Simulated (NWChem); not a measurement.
|  | SMILES | formula | geometry optimised at |
|---|---|---|---|
| A | FC(Cl)Cl | CHCl2F | PBE0/def2-SVP |
| B | IB(I)I | BI3 | PBE0/def2-SVP |
| C | ClC(C)Cl | C2H4Cl2 | PBE0/def2-SVP |
| D | FC(Br)(Br)Br | CBr3F | PBE0/def2-SVP |

Problem. Rank by dipole moment, lowest first, as NWChem gives it at B3LYP/def2-TZVP; def2 core potentials past Kr.

Solution. B (0.00 D), D (0.39 D), A (1.24 D), C (2.03 D)
